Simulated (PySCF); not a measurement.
# (Br2B-mu-H)2: geometry, NMR shifts, electronic excitations, spin-spin couplings and core binding energies, part 2 of 2

PySCF 2.14.0. Atoms count from 0. The steps go on from the part before.

### Step 5. Indirect couplings: B3LYP/pcSseg-1+pcJ-1

What the job is given:

```
{"job": {"kind": "j", "xc": "B3LYP", "basis": "pcJ-1"}, "charge": 0, "multiplicity": 1}
B     -0.345659    -0.749925    -0.382916
Br    -2.174279    -1.203346    -0.002759
Br     0.723368    -1.849579    -1.543415
H      0.316031    -0.551387     0.770798
B      0.379889     0.729533     0.363162
Br    -0.688595     1.826305     1.525766
Br     2.207267     1.184408    -0.021373
H     -0.279793     0.528340    -0.792974
```

Method: B3LYP/pcJ-1 Br:pcSseg-1 indirect spin-spin coupling, non-relativistic, gas phase.

Standard output:

```text
coarse grid: 44632 points
cycle   1  E = -10346.6228957462  dE = -4.005e+00  |g| = 1.448e+00  |ddm| = 3.440e+00
cycle   2  E = -10346.6090279437  dE =  1.387e-02  |g| = 7.970e-01  |ddm| = 9.440e-01
cycle   3  E = -10346.6452500087  dE = -3.622e-02  |g| = 3.579e-01  |ddm| = 8.889e-01
cycle   4  E = -10346.6825356817  dE = -3.729e-02  |g| = 1.179e-01  |ddm| = 4.777e-01
cycle   5  E = -10346.6852537592  dE = -2.718e-03  |g| = 7.921e-03  |ddm| = 1.175e-01
cycle   6  E = -10346.6852649013  dE = -1.114e-05  |g| = 1.722e-03  |ddm| = 1.322e-02
cycle   7  E = -10346.6852655833  dE = -6.820e-07  |g| = 1.523e-04  |ddm| = 2.332e-03
final grid: 85456 points
cycle   8  E = -10346.6851697310  dE = -2.281e-08  |g| = 1.329e-04  |ddm| = 1.236e-03
cycle   9  E = -10346.6851697238  dE =  7.250e-09  |g| = 2.012e-04  |ddm| = 3.291e-04
cycle  10  E = -10346.6851697359  dE = -1.215e-08  |g| = 3.116e-05  |ddm| = 2.235e-04
cycle  11  E = -10346.6851697361  dE = -1.601e-10  |g| = 5.626e-06  |ddm| = 4.141e-05
converged SCF energy = -10346.6851697361

Indirect spin-spin couplings (Hz)
  i      j    bonds     total        FC       PSO       DSO        SD
  0 B    3 H    1     66.249    64.305    -0.677     2.760    -0.140
  0 B    4 B    2     -5.843    -5.016    -1.522     0.758    -0.062
  0 B    7 H    1     66.604    64.661    -0.679     2.760    -0.139
  3 H    4 B    1     66.496    64.556    -0.679     2.758    -0.140
  3 H    7 H    2     37.151    33.350     0.460     2.589     0.751
  4 B    7 H    1     66.131    64.189    -0.677     2.759    -0.141
```

Wall time 88 s (1 thread of Arm Neoverse V1, shared host); peak memory 1.1 GiB.

Couplings of 1 Hz or more, nine at most for each number of bonds (isotopes 11B, 1H):

```csv
pair,bonds,J (Hz),Fermi contact (Hz)
B0–H7,1,66.6,64.7
H3–B4,1,66.5,64.6
B0–H3,1,66.2,64.3
B4–H7,1,66.1,64.2
H3–H7,2,37.2,33.4
B0–B4,2,-5.8,-5.0
```

The response was solved for the nuclei of B, H alone, so couplings that need other nuclei can be missing.

Quadrupole couplings from the field gradients of the same density:

```
atom  isotope  eQq/h (MHz)     η
 Br2     79Br        414.0  0.19
 Br5     79Br        413.7  0.19
 Br6     79Br        413.4  0.19
 Br1     79Br        413.4  0.19
  B4      11B        0.705  0.91
  B0      11B        0.695  0.92
```

### Step 6. Shielding tensors: B3LYP/pcSseg-1

Settings changed since step 5:

```diff
@@ -1,2 +1,2 @@
-{"job": {"kind": "j", "xc": "B3LYP", "basis": "pcJ-1"}, "charge": 0, "multiplicity": 1}
+{"job": {"kind": "nmr", "xc": "B3LYP", "basis": "pcSseg-1", "pop": false}, "charge": 0, "multiplicity": 1}
 B     -0.345659    -0.749925    -0.382916
```

Level: GIAO B3LYP/pcSseg-1 NMR shielding, non-relativistic, gas phase.

Standard output:

```text
coarse grid: 44632 points
cycle   1  E = -10346.6141671434  dE = -3.996e+00  |g| = 1.447e+00  |ddm| = 3.479e+00
cycle   2  E = -10346.6000723188  dE =  1.409e-02  |g| = 7.965e-01  |ddm| = 9.666e-01
cycle   3  E = -10346.6367181640  dE = -3.665e-02  |g| = 3.562e-01  |ddm| = 9.062e-01
cycle   4  E = -10346.6738362964  dE = -3.712e-02  |g| = 1.175e-01  |ddm| = 4.876e-01
cycle   5  E = -10346.6765497296  dE = -2.713e-03  |g| = 7.835e-03  |ddm| = 1.203e-01
cycle   6  E = -10346.6765606979  dE = -1.097e-05  |g| = 1.683e-03  |ddm| = 1.326e-02
cycle   7  E = -10346.6765613534  dE = -6.555e-07  |g| = 1.461e-04  |ddm| = 2.324e-03
final grid: 85456 points
cycle   8  E = -10346.6764645517  dE = -2.032e-08  |g| = 1.395e-04  |ddm| = 1.233e-03
cycle   9  E = -10346.6764645422  dE =  9.441e-09  |g| = 2.221e-04  |ddm| = 3.630e-04
cycle  10  E = -10346.6764645573  dE = -1.509e-08  |g| = 2.891e-05  |ddm| = 2.500e-04
cycle  11  E = -10346.6764645575  dE = -1.673e-10  |g| = 5.112e-06  |ddm| = 3.915e-05
converged SCF energy = -10346.6764645575

GIAO shielding tensors (ppm)
atom      isotropic    diamagn.    paramagn.     s11        s22        s33       span
  0 B       76.533     186.612    -110.079     62.097     69.313     98.190     36.094
  1 Br    2338.472    3122.451    -783.979   2063.938   2358.901   2592.576    528.638
  2 Br    2338.070    3122.401    -784.330   2062.965   2357.293   2593.953    530.988
  3 H       25.613      25.823      -0.210     21.351     26.310     29.179      7.828
  4 B       76.338     186.655    -110.316     61.728     69.201     98.086     36.358
  5 Br    2336.709    3122.469    -785.761   2060.022   2357.793   2592.311    532.288
  6 Br    2337.231    3122.411    -785.180   2060.859   2359.106   2591.727    530.868
  7 H       25.612      25.846      -0.233     21.345     26.310     29.182      7.836
```

It took 35 s on 1 thread of Arm Neoverse V1, shared host; peak memory 1.2 GiB.

Key values: δ B4 21.5, B0 21.3, Br5 208, Br6 207, H7 5.77, H3 5.77 ppm.

### Step 7. Core holes by ΔSCF: SCAN, X2C

Settings changed since step 6:

```diff
@@ -1,2 +1,2 @@
-{"job": {"kind": "nmr", "xc": "B3LYP", "basis": "pcSseg-1", "pop": false}, "charge": 0, "multiplicity": 1}
+{"job": {"kind": "xps", "metal_2p": true}, "charge": 0, "multiplicity": 1}
 B     -0.345659    -0.749925    -0.382916
```

Method: delta-SCF UKS SCAN, pcX-2 on the ionised atom (unc-x2c-TZVPall on a metal), pcseg-1 elsewhere, spin-free X2C.

Standard output:

```text
ground state, core basis on atom 0 (B), 177 functions
  cycle   1  E = -10445.54718653  |g| = 3.08e-01
  cycle   2  E = -10445.46841272  |g| = 5.99e-01
  cycle   3  E = -10445.57543654  |g| = 6.92e-02
  cycle   4  E = -10445.57681199  |g| = 1.44e-02
  cycle   5  E = -10445.57685244  |g| = 8.44e-03
  cycle   6  E = -10445.57687803  |g| = 1.41e-03
  cycle   7  E = -10445.57688232  |g| = 2.59e-04
  E(ground) = -10446.16116915 Eh
hole in B 1s of atom 0
  cycle   1  E = -10437.83252756  |g| = 1.19e+00
  cycle   2  E = -10433.71013947  |g| = 2.92e+00
  cycle   3  E = -10438.19117950  |g| = 3.44e-01
  cycle   4  E = -10438.17151133  |g| = 4.01e-01
  cycle   5  E = -10438.27496805  |g| = 8.31e-02
  cycle   6  E = -10438.27891993  |g| = 2.40e-02
  cycle   7  E = -10438.27928597  |g| = 1.24e-02
  cycle   8  E = -10438.27943146  |g| = 3.54e-03
  cycle   9  E = -10438.27945505  |g| = 1.56e-03
  cycle  10  E = -10438.27945314  |g| = 7.35e-04
  cycle  11  E = -10438.27945660  |g| = 4.53e-04
  E(ion) = -10438.85846883 Eh   <S^2> = 0.7985   hole on atom = 1.000   binding energy = 198.717 eV
```

It took 7.5 s on 1 thread of Arm Neoverse V1, shared host; peak memory 0.46 GiB.

The holes in one table. −ε is the ground-state orbital energy:

```csv
hole,stands for,ΔSCF (eV),−ε (eV),⟨S²⟩
B1s on B0,"B0, B4",198.72,183.8,0.798
```

Each hole run stands for the others of its class of like atoms.

### Step 8. Comparing the runs: NMR shifts

Shifts (ppm) of some atoms, chosen among heavy atoms and hydrogens apart, with basis size and wall time:

| run | H7 | H3 | B4 | Br5 | Br6 | Br2 | Br1 | functions | time |
| --- | --- | --- | --- | --- | --- | --- | --- | --- | --- |
| PBE0/pcSseg-1 | 5.65 | 5.65 | 18.7 | 215 | 215 | 214 | 214 | 208 | 47 s |
| B3LYP/pcSseg-1 | 5.77 | 5.77 | 21.5 | 208 | 207 | 207 | 206 | 208 | 35 s |

### Step 9. Outcome

What follows sums up all 2 parts.

```
                                            quantity                        value
                                         point group                          D2h
                rotational constants (main isotopes)         0.57, 0.46, 0.25 GHz
               1H shifts against TMS (PBE0/pcSseg-1)               5.65, 5.65 ppm
         11B shifts against BF3·OEt2 (PBE0/pcSseg-1)               18.7, 18.6 ppm
             79Br shifts against HBr (PBE0/pcSseg-1)       215, 215, 214, 214 ppm
               surface potential, least and greatest           -0.33 V and 1.68 V
                    lowest singlet (B3LYP/def2-SVPD)  4.87 eV (255 nm), f = 0.000
            brightest single state of those computed  state 3, 5.68 eV, f = 0.241
                                      lowest triplet                      4.78 eV
                   vertical ionisation energy (ΔSCF)                      9.80 eV
                   vertical electron affinity (ΔSCF)                      0.34 eV
largest coupling of the table (B3LYP/pcSseg-1+pcJ-1)       1J(B,H) B0–H7, 66.6 Hz
                    B1s binding energies, SCAN/pcX-2                 B0 198.72 eV
                           range of the shift of Br1               206 to 214 ppm
```

What this shows: The start was shaken at random, so part of the energy gained undoes that. Over 7 steps the energy fell by 0.335 eV; of the close pairs, B0–Br1 changed most, 2.026 to 1.922 Å. Shifts at one fixed geometry are not the observed spectrum, which averages over the motion. The lowest singlet, at 4.87 eV, is HOMO→LUMO 1.00 and is dark; of the 10 states computed, the strongest absorption comes from state 3 at 5.68 eV. The lowest triplet lies 0.09 eV below the lowest singlet (triplets in Tamm-Dancoff, singlets in full TDDFT). ΔSCF puts the ionisation energy at 9.80 eV, 1.88 eV above −ε(HOMO). Of the pairs tabulated at B3LYP/pcSseg-1+pcJ-1, B0–H7 couples most strongly (66.6 Hz; Fermi contact 64.7 Hz). Across the 2 runs the shift of Br1 moves most, between 206 (B3LYP/pcSseg-1) and 214 ppm (PBE0/pcSseg-1). Spin-orbit coupling is left out, which matters for shieldings and couplings at and beside the heavy atoms.
